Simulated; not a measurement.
# SiRuCl: from a guess to a relaxed structure, part 4 of 4

Where does this trial cell of SiRuCl go when cell and atoms are let free?

DFT PBE, scalar-relativistic, plane waves, PAW.

### 5 Final relaxation

The end of the coarse run is made exact in the group found at a tolerance of 0.06 Å and reduced to its primitive cell.

Input file input.yaml:

```yaml
crystal:
  lattice:
    - [4.5946039575, 0.0, 0.0]
    - [-2.2973019787, 3.9790437475, 0.0]
    - [0.0, 0.0, 5.4706173455]
  atoms:
    - { symbol: Si, position: [0.3333333333, 0.6666666667, 0.75] }
    - { symbol: Si, position: [0.6666666667, 0.3333333333, 0.25] }
    - { symbol: Ru, position: [0.0, 0.0, 0.0], spin: 1.58 }
    - { symbol: Ru, position: [0.0, 0.0, 0.5], spin: 1.58 }
    - { symbol: Cl, position: [0.3333333333, 0.6666666667, 0.25] }
    - { symbol: Cl, position: [0.6666666667, 0.3333333333, 0.75] }
basis:
  ecutwfc: 420
kpoints:
  mp_grid: { grid: [12, 12, 8] }
hamiltonian:
  xc: pbe
scf:
  occupations: { method: gaussian, width: 0.1 }
output:
  forces: true
  stress: true
  eigenvalues: true
  populations: true
magnetization:
  spin_polarized: true
relax:
  adjacent_minimum: "off"
  f_tol: 0.01
  max_steps: 80
  cell: { stress_tol: 0.05 }
```

Command:

```
dft run input.yaml --threads 1 --pin off --max-ram 2560MiB --backend cpu --events-out ev --progress --plain --runs-dir out
```

The log of the run:

```text
Warning: RAYON_NUM_THREADS=1 ignored (pool sized by the plan → 1); use --threads N
Engine: dft, aarch64-unknown-linux-gnu
Pseudopotentials: kind: paw
Pseudopotential: Si, paw, valence charge 4, recommended cutoff 420 eV (normal), Si.paw
Pseudopotential: Ru, paw, valence charge 16, recommended cutoff 420 eV (normal), Ru.paw
Pseudopotential: Cl, paw, valence charge 7, recommended cutoff 420 eV (normal), Cl.paw
Functional definition: PBE
  parameter kappa = 0.804
  parameter beta = 0.06672455060314922
  exchange = pbe_x(kappa = kappa, mu = beta*pi^2/3)
  correlation = pbe_c(beta = beta)
Crystal: 6 atoms, lattice volume = 100.015 Å³
Basis set: ecut = 420 eV, 1945 PW (Γ), exchange–correlation on 64×64×80 points (8 copies of the dense FFT grid, shifted against one another)
Bands: 35, of which v1, the nominal top of the filled ones, is band 27 counted from 1 (26 counted from 0)
Symmetry: 24 space group operations
Space group: P63/mmc (ITA 194), of the structure as read, at distance tolerance 4.6e-5 Å
Magnetic group: BNS 194.263 (UNI 1493), of the structure as read, at distance tolerance 4.6e-5 Å
k-points: 95 of 1152
Non-local potential: Si, projectors of the file, l = 0: 2, l = 1: 2, l = 2: 2
Non-local potential: Ru, projectors of the file, l = 0: 3, l = 1: 2, l = 2: 2, l = 3: 1
Non-local potential: Cl, projectors of the file, l = 0: 2, l = 1: 2, l = 2: 2
PAW form: soft (Blöchl's): semilocal exchange-correlation on the pseudo side does not see the compensation charge
PAW one-centre angular grid: Si, 110 points (default); XC on 64 Gauss nodes
PAW one-centre angular grid: Ru, 590 points (default); XC on 64 Gauss nodes
PAW one-centre angular grid: Cl, 110 points (default); XC on 64 Gauss nodes
Initial density: superposition of atomic densities (chi_scale 0.1, normalization cell, long waves kept (reshape's long-wave potential 0.01 eV rms))
Starting moments: Σ|m| = 3.16 μB on 2 of 6 sites
Initial wavefunctions: pseudopotential atomic-orbital guess
Functional: x = pbe(κ = 0.804, μ = 0.2195149727645171), c = pbe(β = 0.06672455060314922)
SCF iter   1: F=—  HF=-15182.249418 eV  |F-HF|=—  |Δ(HF+E_count)|=         —  Δρ=3.21e-2 (↑2.76e-2 ↓3.21e-2)  dr2=7.02e0  dr2_m=1.06e-1  M=2.833 μB ∫|m|=2.942 μB  β_m=0.30  ethr=3.10e-3  ⟨swp⟩=5.9  Hψ=25605  notcnv=0
Mixer restart at iter 1: flushing history
preconditioner: auto → Kerker (q_TF=auto, 2.462 Å⁻¹)  [metal: Δε(μ)=0.002 eV  Ē_g=6.974 eV  σ=0.100 eV  W_gap=0.01  n_scr=22 (ndim 8)  ℏωp=22.9 eV  f_vac=0.000  D(μ)=8.48/eV (n_scr^D=108)]
spin=Collinear: Kerker preconditioning applied to the charge; magnetization (m = ρ↑ − ρ↓) channel mixes plain (no charge-response kernel on spin).
SCF iter   2: F=—  HF=-15181.611394 eV  |F-HF|=—  |Δ(HF+E_count)|=   6.38e-1  Δρ=2.06e-2 (↑1.67e-2 ↓2.06e-2)  dr2=2.73e0  dr2_m=6.75e-2  M=2.850 μB ∫|m|=2.975 μB  β_m=0.53  ethr=3.10e-3  ⟨swp⟩=2.4  Hψ=10760  notcnv=0  defer=291
SCF iter   3: F=—  HF=-15181.036826 eV  |F-HF|=—  |Δ(HF+E_count)|=   5.75e-1  Δρ=6.58e-3 (↑5.49e-3 ↓6.58e-3)  dr2=1.41e-1  dr2_m=9.76e-3  M=2.897 μB ∫|m|=3.051 μB  β_m=0.76  ethr=3.10e-3  ⟨swp⟩=2.1  Hψ=10873  notcnv=0  defer=294
SCF iter   4: F=—  HF=-15181.032879 eV  |F-HF|=—  |Δ(HF+E_count)|=         —  Δρ=4.33e-3 (↑2.17e-3 ↓4.33e-3)  dr2=2.10e-2  dr2_m=7.44e-3  M=3.122 μB ∫|m|=3.286 μB  β_m=0.76  ethr=2.62e-4  ⟨swp⟩=2.6  Hψ=13904  notcnv=0  defer=280
Mixer restart at iter 4: flushing history
SCF iter   5: F=—  HF=-15181.042816 eV  |F-HF|=—  |Δ(HF+E_count)|=   9.94e-3  Δρ=2.19e-3 (↑1.82e-3 ↓2.19e-3)  dr2=3.41e-3  dr2_m=2.93e-3  M=3.201 μB ∫|m|=3.361 μB  β_m=0.88  ethr=3.88e-5  ⟨swp⟩=2.3  Hψ=9564  notcnv=0  defer=292
SCF iter   6: F=—  HF=-15181.042264 eV  |F-HF|=—  |Δ(HF+E_count)|=   5.52e-4  Δρ=5.67e-4 (↑2.59e-4 ↓5.67e-4)  dr2=3.02e-4  dr2_m=1.11e-4  M=3.273 μB ∫|m|=3.430 μB  β_m=0.92  ethr=6.31e-6  ⟨swp⟩=2.1  Hψ=10134  notcnv=0  defer=292
SCF iter   7: F=—  HF=-15181.042156 eV  |F-HF|=—  |Δ(HF+E_count)|=   1.08e-4  Δρ=2.51e-4 (↑1.08e-4 ↓2.51e-4)  dr2=1.97e-4  dr2_m=7.03e-6  M=3.283 μB ∫|m|=3.440 μB  β_m=0.95  ethr=5.60e-7  ⟨swp⟩=2.2  Hψ=11208  notcnv=0  defer=292
SCF iter   8: F=—  HF=-15181.042234 eV  |F-HF|=—  |Δ(HF+E_count)|=   7.80e-5  Δρ=9.00e-5 (↑4.04e-5 ↓9.00e-5)  dr2=2.90e-5  dr2_m=8.21e-7  M=3.280 μB ∫|m|=3.437 μB  β_m=0.97  ethr=3.66e-7  ⟨swp⟩=2.0  Hψ=8280  notcnv=0  defer=292
SCF iter   9: F=—  HF=-15181.042231 eV  |F-HF|=—  |Δ(HF+E_count)|=   2.92e-6  Δρ=1.31e-5 (↑8.85e-6 ↓1.31e-5)  dr2=9.84e-8  dr2_m=7.31e-8  M=3.279 μB ∫|m|=3.436 μB  β_m=0.99  ethr=5.37e-8  ⟨swp⟩=2.0  Hψ=8486  notcnv=0  defer=292
SCF iter  10: F=—  HF=-15181.042231 eV  |F-HF|=—  |Δ(HF+E_count)|=   8.83e-8  Δρ=6.30e-6 (↑2.68e-6 ↓6.30e-6)  dr2=7.70e-8  dr2_m=1.21e-8  M=3.279 μB ∫|m|=3.436 μB  β_m=0.99  ethr=1.82e-10  ⟨swp⟩=2.1  Hψ=11849  notcnv=0  defer=292
SCF iter  11: F=—  HF=-15181.042231 eV  |F-HF|=—  |Δ(HF+E_count)|=   1.13e-9  Δρ=7.08e-7 (↑4.12e-7 ↓7.08e-7)  dr2=8.62e-10  dr2_m=1.58e-10  M=3.279 μB ∫|m|=3.436 μB  β_m=1.00  ethr=1.43e-10  ⟨swp⟩=2.2  Hψ=9359  notcnv=0  defer=292
SCF iter  12: F=-15181.042231 eV  HF=-15181.042231 eV  |F-HF|=1.71e-9  |Δ(HF+E_count)|=  2.42e-10  Δρ=7.53e-7 (↑3.08e-7 ↓7.53e-7)  dr2=1.94e-9  dr2_m=8.89e-11  M=3.279 μB ∫|m|=3.436 μB  ethr=1.60e-12  ⟨swp⟩=6.7  Hψ=24952  notcnv=0
SCF 1 converged in 12 iterations: F = -15181.042231 eV  dr2 = 1.94e-9
relax step   1: F+E_penalty+E_count = -15181.04223130 eV  Δ(F+E_penalty+E_count) = +0.000e0 eV  max|allowed force component| = 2.220e-16 eV/Å  Δτ_max = 0.0000 Å  P = -0.133 GPa  Ω = 100.015 Å³  (12 SCF iters, dr2 threshold 1.00e-7 eV, accepted)
Crystal: 6 atoms, lattice volume = 99.804 Å³
Initial density: handed on by an earlier stage of this run
Starting moments: Σ|m| = 3.16 μB on 2 of 6 sites; this step starts from the density that it was given
Initial wavefunctions: those handed on with the density
iter 1 solved again at ethr=6.27e-8 eV; its pass at ethr=3.10e-3 eV (dr2=3.38e-5 eV) is discarded
SCF iter   1: F=—  HF=-15181.042358 eV  |F-HF|=—  |Δ(HF+E_count)|=         —  Δρ=2.03e-4 (↑2.03e-4 ↓1.66e-4)  dr2=3.55e-5  dr2_m=2.34e-5  M=3.269 μB ∫|m|=3.425 μB  β_m=0.65  ethr=6.27e-8  ⟨swp⟩=2.0  Hψ=29556  notcnv=0
preconditioner: auto → Kerker (q_TF=auto, 2.038 Å⁻¹)  [metal: Δε(μ)=0.001 eV  Ē_g=7.238 eV  σ=0.100 eV  W_gap=0.00  n_scr=20 (ndim 8)  ℏωp=22.9 eV  f_vac=0.000  D(μ)=7.59/eV (n_scr^D=84)]
spin=Collinear: Kerker preconditioning applied to the charge; magnetization (m = ρ↑ − ρ↓) channel mixes plain (no charge-response kernel on spin).
SCF iter   2: F=—  HF=-15181.042349 eV  |F-HF|=—  |Δ(HF+E_count)|=   9.02e-6  Δρ=1.17e-4 (↑8.39e-5 ↓1.17e-4)  dr2=6.48e-6  dr2_m=7.74e-6  M=3.266 μB ∫|m|=3.423 μB  β_m=0.65  ethr=6.27e-8  ⟨swp⟩=2.1  Hψ=9760  notcnv=0
SCF iter   3: F=—  HF=-15181.042357 eV  |F-HF|=—  |Δ(HF+E_count)|=   8.67e-6  Δρ=6.91e-5 (↑4.68e-5 ↓6.91e-5)  dr2=2.57e-6  dr2_m=2.69e-6  M=3.263 μB ∫|m|=3.420 μB  β_m=0.82  ethr=1.20e-8  ⟨swp⟩=2.4  Hψ=10800  notcnv=0
SCF iter   4: F=—  HF=-15181.042363 eV  |F-HF|=—  |Δ(HF+E_count)|=   5.45e-6  Δρ=2.65e-5 (↑1.08e-5 ↓2.65e-5)  dr2=1.11e-6  dr2_m=2.44e-7  M=3.259 μB ∫|m|=3.416 μB  β_m=0.91  ethr=4.76e-9  ⟨swp⟩=2.1  Hψ=10506  notcnv=0
SCF iter   5: F=—  HF=-15181.042363 eV  |F-HF|=—  |Δ(HF+E_count)|=   3.43e-7  Δρ=5.60e-6 (↑4.18e-6 ↓5.60e-6)  dr2=1.09e-7  dr2_m=1.82e-9  M=3.257 μB ∫|m|=3.414 μB  β_m=0.93  ethr=2.06e-9  ⟨swp⟩=2.1  Hψ=11574  notcnv=0
SCF iter   6: F=—  HF=-15181.042363 eV  |F-HF|=—  |Δ(HF+E_count)|=   2.97e-7  Δρ=3.99e-6 (↑1.29e-6 ↓3.99e-6)  dr2=5.28e-8  dr2_m=2.09e-9  M=3.257 μB ∫|m|=3.414 μB  β_m=0.97  ethr=2.02e-10  ⟨swp⟩=2.6  Hψ=12077  notcnv=0
SCF iter   7: F=—  HF=-15181.042363 eV  |F-HF|=—  |Δ(HF+E_count)|=   9.24e-8  Δρ=6.95e-7 (↑4.49e-7 ↓6.95e-7)  dr2=2.41e-9  dr2_m=3.94e-11  M=3.257 μB ∫|m|=3.414 μB  β_m=0.98  ethr=9.77e-11  ⟨swp⟩=2.0  Hψ=11320  notcnv=0
SCF iter   8: F=-15181.042363 eV  HF=-15181.042363 eV  |F-HF|=5.60e-9  |Δ(HF+E_count)|=   2.06e-9  Δρ=1.27e-6 (↑5.34e-7 ↓1.27e-6)  dr2=6.26e-9  dr2_m=2.04e-10  M=3.257 μB ∫|m|=3.414 μB  ethr=4.46e-12  ⟨swp⟩=1.2  Hψ=19345  notcnv=0
SCF 2 converged in 8 iterations: F = -15181.042363 eV  dr2 = 6.26e-9
relax step   2: F+E_penalty+E_count = -15181.04236294 eV  Δ(F+E_penalty+E_count) = -1.316e-4 eV  max|allowed force component| = 1.480e-16 eV/Å  Δτ_max = 0.0000 Å  P = -0.010 GPa  Ω = 99.804 Å³  energy of the carried Pulay correction = +3.319e-5 eV  (8 SCF iters, dr2 threshold 5.17e-8 eV, accepted)
Initial wavefunctions: pseudopotential atomic-orbital guess (no wavefunctions were taken with the density)
iter 1 solved again at ethr=3.34e-8 eV; its pass at ethr=3.10e-3 eV (dr2=1.81e-5 eV) is discarded
SCF iter   1: F=—  HF=-15181.042329 eV  |F-HF|=—  |Δ(HF+E_count)|=         —  Δρ=1.94e-6 (↑1.90e-6 ↓1.94e-6)  dr2=5.26e-9  dr2_m=6.41e-10  M=3.257 μB ∫|m|=3.414 μB  β_m=0.65  ethr=3.34e-8  ⟨swp⟩=3.0  Hψ=45282  notcnv=0
preconditioner: auto → Kerker (q_TF=auto, 2.038 Å⁻¹)  [metal: Δε(μ)=0.002 eV  Ē_g=7.237 eV  σ=0.100 eV  W_gap=0.01  n_scr=20 (ndim 8)  ℏωp=22.9 eV  f_vac=0.000  D(μ)=7.60/eV (n_scr^D=84)]
spin=Collinear: Kerker preconditioning applied to the charge; magnetization (m = ρ↑ − ρ↓) channel mixes plain (no charge-response kernel on spin).
SCF iter   2: F=—  HF=-15181.042330 eV  |F-HF|=—  |Δ(HF+E_count)|=   7.87e-7  Δρ=8.18e-7 (↑8.18e-7 ↓6.64e-7)  dr2=5.32e-10  dr2_m=1.66e-10  M=3.257 μB ∫|m|=3.414 μB  β_m=0.48  ethr=9.75e-12  ⟨swp⟩=2.7  Hψ=12367  notcnv=0
SCF iter   3: F=—  HF=-15181.042330 eV  |F-HF|=—  |Δ(HF+E_count)|=  9.82e-11  Δρ=4.49e-7 (↑4.49e-7 ↓4.04e-7)  dr2=1.18e-10  dr2_m=6.02e-11  M=3.257 μB ∫|m|=3.414 μB  β_m=0.74  ethr=1.00e-12  ⟨swp⟩=2.6  Hψ=10670  notcnv=0
SCF iter   4: F=—  HF=-15181.042330 eV  |F-HF|=—  |Δ(HF+E_count)|=  1.09e-10  Δρ=5.34e-8 (↑3.44e-8 ↓5.34e-8)  dr2=4.39e-12  dr2_m=7.93e-13  M=3.257 μB ∫|m|=3.414 μB  β_m=0.87  ethr=1.00e-12  ⟨swp⟩=2.2  Hψ=9626  notcnv=0
SCF iter   5: F=-15181.042330 eV  HF=-15181.042330 eV  |F-HF|=1.27e-11  |Δ(HF+E_count)|=    0.00e0  Δρ=8.81e-8 (↑3.31e-8 ↓8.81e-8)  dr2=2.43e-11  dr2_m=1.13e-12  M=3.257 μB ∫|m|=3.414 μB  ethr=1.00e-12  ⟨swp⟩=2.1  Hψ=19285  notcnv=0
SCF 3 converged in 5 iterations: F = -15181.042330 eV  dr2 = 2.43e-11
relax step   3: F+E_penalty+E_count = -15181.04233017 eV  Δ(F+E_penalty+E_count) = +3.277e-5 eV  max|allowed force component| = 2.560e-16 eV/Å  Δτ_max = 0.0000 Å  P = -0.010 GPa  Ω = 99.804 Å³  stress off target by 3.04e-2 GPa  SCF on the basis re-selected at this cell (its energy is not comparable with the rows above)  (5 SCF iters)
basis re-selected at this cell: Δ(F+E_penalty+E_count) = +3.277e-5 eV, ΔP = +0.000 GPa vs the last step (what re-selecting the basis moved, of the pressure what is left beyond the Pulay correction that the steps carried, after the strain that the cell walked since its last selection, with what the two solves' SCF thresholds leave and, on support functions, any second-order correction that the steps lacked; it is no measure of the basis error at this ecutwfc). This SCF's stress stands 3.04e-2 GPa from its target on what of the cell is left free (relax.cell.stress_tol is 5.00e-2 GPa) and its largest allowed force component is 2.56e-16 eV/Å (relax.f_tol is 1.00e-2 eV/Å): within both
SCF converged after 5 iterations
Magnetization: 3.2574 μB (28.6287 up, 25.3713 down)
Absolute magnetization: 3.4146 μB (∫|ρ↑−ρ↓|, with the PAW one-centre terms)
Spin contamination: 0.0809 ħ² per cell (⟨S²⟩ above its minimum at these occupations)
Per-site moments (μB) at R_I (Å): [(-0.013601639674138518, 1.0933782309301219), (-0.013601639674138551, 1.0933782309301219), (1.4136890295978801, 1.1277089052379368), (1.4136890295978797, 1.1277089052379368), (0.11075172382528098, 1.0933782309301219), (0.11075172382528095, 1.0933782309301219)]
Free energy (F): -15181.042330 eV
Harris-Foulkes:  -15181.042330 eV  (|F-HF|=1.27e-11)
Internal energy: -15181.004313 eV  (E = F + TS)
E sigma→0 (E₀):  -15181.023322 eV
Entropy (-TS):   -0.038017 eV (-6.336 meV/atom)
Fermi energy:    12.385864 eV
--- Per-component energies (eV) ---
  E_band       = -325.922458
  E_kinetic    = 1429.938031
  E_local      = -4475.787182  (includes V_loc(G=0)·N_el)
  E_nonlocal   = 806.088389
  E_hartree    = 1584.491004
  E_xc         = -701.712230
  E_vxc        = -810.314665  (∫ρ·V_xc dr)
  E_paw        = -9266.414632  (= ΣΔE_a)
  E_vpaw       = -444.828541  (= ΣTr[D̂ρ^β])
  E_aug_tail   = -0.000130  (compensation charges beyond the density's cutoff)
  E_ewald      = -4557.607563
  E_smearing   = -0.038017  (= −TS)
  E_closure    = -0.000000  (closes the sum)
  Σ components = -15181.042330   (vs F -15181.042330, Δ=0.00e0)
--- Forces (eV/Å), atoms counted from 1 ---
  atom   1  Si     0.00000000    -0.00000000     0.00000000
  atom   2  Si    -0.00000000     0.00000000     0.00000000
  atom   3  Ru     0.00000000     0.00000000     0.00000000
  atom   4  Ru     0.00000000    -0.00000000    -0.00000000
  atom   5  Cl     0.00000000     0.00000000     0.00000000
  atom   6  Cl    -0.00000000     0.00000000     0.00000000
  max |Σ_I F_I| component: 1.85e-17 eV/Å
--- Stress (GPa, compression-positive) ---
       -0.029619       0.000000       0.000000
       -0.000000      -0.029619       0.000000
        0.000000       0.000000       0.030365
  P = ⅓ Tr σ = -0.0096 GPa (-0.096 kbar)
--- Band table (eV; the first three rows and the last of 190) ---
  k-point 0 ↑: bands = ["-60.2832", "-60.2366", "-30.6007", "-30.3297", "-30.3297", "-30.2805", "-30.2805", "-30.1423", "-5.5891", "-4.7746", "4.2204", "5.1954", "5.1954", "5.5563", "5.7707", "6.7495", "6.7495", "7.1839", "8.4514", "8.4514", "8.6054", "10.3501", "10.3501", "11.7164", "11.7164", "11.7807", "11.7807", "11.9312", "11.9312", "12.8850", "15.5663", "15.5959", "16.0462", "16.0462", "16.3120"]
  k-point 1 ↑: bands = ["-60.2815", "-60.2384", "-30.5837", "-30.3278", "-30.3278", "-30.2824", "-30.2824", "-30.1602", "-5.5598", "-4.8070", "4.0926", "5.2408", "5.2408", "5.2721", "6.0907", "6.6681", "6.6681", "7.5133", "8.5120", "8.5120", "8.7672", "10.3273", "10.3273", "11.3328", "11.3328", "11.7516", "11.7516", "12.4104", "12.4104", "12.7336", "14.8276", "15.5562", "15.8001", "15.8027", "15.8027"]
  k-point 2 ↑: bands = ["-60.2764", "-60.2435", "-30.5350", "-30.3225", "-30.3225", "-30.2877", "-30.2877", "-30.2109", "-5.4754", "-4.8989", "3.9174", "4.7696", "5.3741", "5.3741", "6.4517", "6.4517", "6.8182", "8.0987", "8.6902", "8.6902", "9.2495", "10.1446", "10.1446", "11.1170", "11.1170", "11.6649", "11.6649", "12.2929", "13.0033", "13.0033", "13.6704", "14.3385", "15.2867", "15.2867", "15.9986"]
  k-point 94 ↓: bands = ["-59.2198", "-59.2198", "-29.2346", "-29.2346", "-29.2213", "-29.2213", "-29.2213", "-29.2213", "-4.8918", "-4.8918", "2.8061", "2.8061", "5.1903", "5.1903", "6.9523", "6.9523", "10.0046", "10.0046", "10.1612", "10.1612", "11.1028", "11.1028", "11.2711", "11.2711", "12.3766", "12.3766", "12.5712", "12.5712", "12.8084", "12.8084", "13.0297", "13.0297", "15.3058", "15.3058", "16.8217"]
--- Relaxed structure (2 steps of the walk, 2 accepted, 1 SCFs on fresh bases) ---
  F+E_penalty+E_count = -15181.04233017 eV   max|allowed force component| = 2.560e-16 eV/Å   (the final SCF, on the basis selected at the relaxed cell)
  cell:  # Å, volume = 99.8040 Å³
    - [4.5909979342078735, -2.8844944823910116e-11, 0.0]
    - [-2.2954989670789567, 3.97592083976032, 0.0]
    - [0.0, 0.0, 5.467679540547572]
  atoms:
    - { symbol: Si, position: [0.33333333333333337, 0.6666666666666666, 0.75] }
    - { symbol: Si, position: [0.6666666666666666, 0.3333333333333333, 0.24999999999999997] }
    - { symbol: Ru, position: [1.1740200796142925e-35, 1.882293344021724e-35, -1.5279940838956109e-37] }
    - { symbol: Ru, position: [-4.3937421524246514e-36, -1.3444952457269058e-35, 0.49999999999999994] }
    - { symbol: Cl, position: [0.33333333333333337, 0.6666666666666666, 0.24999999999999997] }
    - { symbol: Cl, position: [0.6666666666666666, 0.3333333333333333, 0.75] }
--- Löwdin populations: 6 sites ---
  site symbol       q [e]    m [muB]
     0     Si      3.9140    -0.0411
     1     Si      3.9140    -0.0411
     2     Ru     15.9050     1.5580
     3     Ru     15.9050     1.5580
     4     Cl      6.9589     0.1165
     5     Cl      6.9589     0.1165
  spilling = 0.008228 (of n_electrons = 54.000000)
```

Run time: 2.4 min. Hardware: 1 thread of Arm Neoverse V1, shared host; peak memory 0.72 GiB.

Step by step:

| step | E - E(step 1) (eV/cell) | largest force component (eV/Å) | pressure (GPa) | volume (Å³) |
| --- | --- | --- | --- | --- |
| 1 | 0.0000 | 0.0000 | -0.13 | 100.01 |
| 2 | -0.0001 | 0.0000 | -0.01 | 99.80 |
| 3 | -0.0001 | 0.0000 | -0.01 | 99.80 |

Step 1 is the start. Step 3 repeats the geometry before it on a plane-wave basis chosen anew for that cell, so its energy need not be comparable with the rows above.

|  | before | after | change |
| --- | --- | --- | --- |
| a (Å) | 4.595 | 4.591 | -0.1 % |
| b (Å) | 4.595 | 4.591 | -0.1 % |
| c (Å) | 5.471 | 5.468 | -0.1 % |
| volume (Å³/atom) | 16.67 | 16.63 | -0.2 % |
| shortest distance (Å) | 2.653 | 2.651 | -0.1 % |
| space group (0.01 Å) | P6_3/mmc | P6_3/mmc | same |

The run keeps the 24 symmetry operations of the start, so it could not have lowered the symmetry.

By site:

```
atom  moment in the atom's sphere (μB)  Löwdin electrons
 Si1                             -0.01              3.91
 Si2                             -0.01              3.91
 Ru3                              1.41             15.91
 Ru4                              1.41             15.91
 Cl5                              0.11              6.96
 Cl6                              0.11              6.96
```

The Löwdin counts miss 0.44 of the 54 electrons, which the atomic orbitals do not span, so they are no charges.

### 6 What came out

This closing draws on all 4 parts. Changes of volume or cell count from the first structure of part 1.

| quantity | value |
| --- | --- |
| symmetry at the end (tolerance 0.05 Å) | space group P6_3/mmc (No. 194) |
| conventional cell | a = 4.591 Å, b = 4.591 Å, c = 5.468 Å, α = 90.00°, β = 90.00°, γ = 120.00° |
| volume | 16.63 Å³/atom |
| energy over the elements (uncorrected; H, N, O, F and Cl as molecules) | +1.14 eV/atom |
| gap on the mesh | none (metal) |
| total moment | 3.26 μB/cell |

In words: The space group P6_3/mmc (No. 194) is kept, and the volume per atom shrinks by 19.6 % from the first guess. The formation energy is positive, so the separate elements lie lower. No finished test with a distortion of lower symmetry is shown, so the end may be a saddle point. Other magnetic orders were not searched.
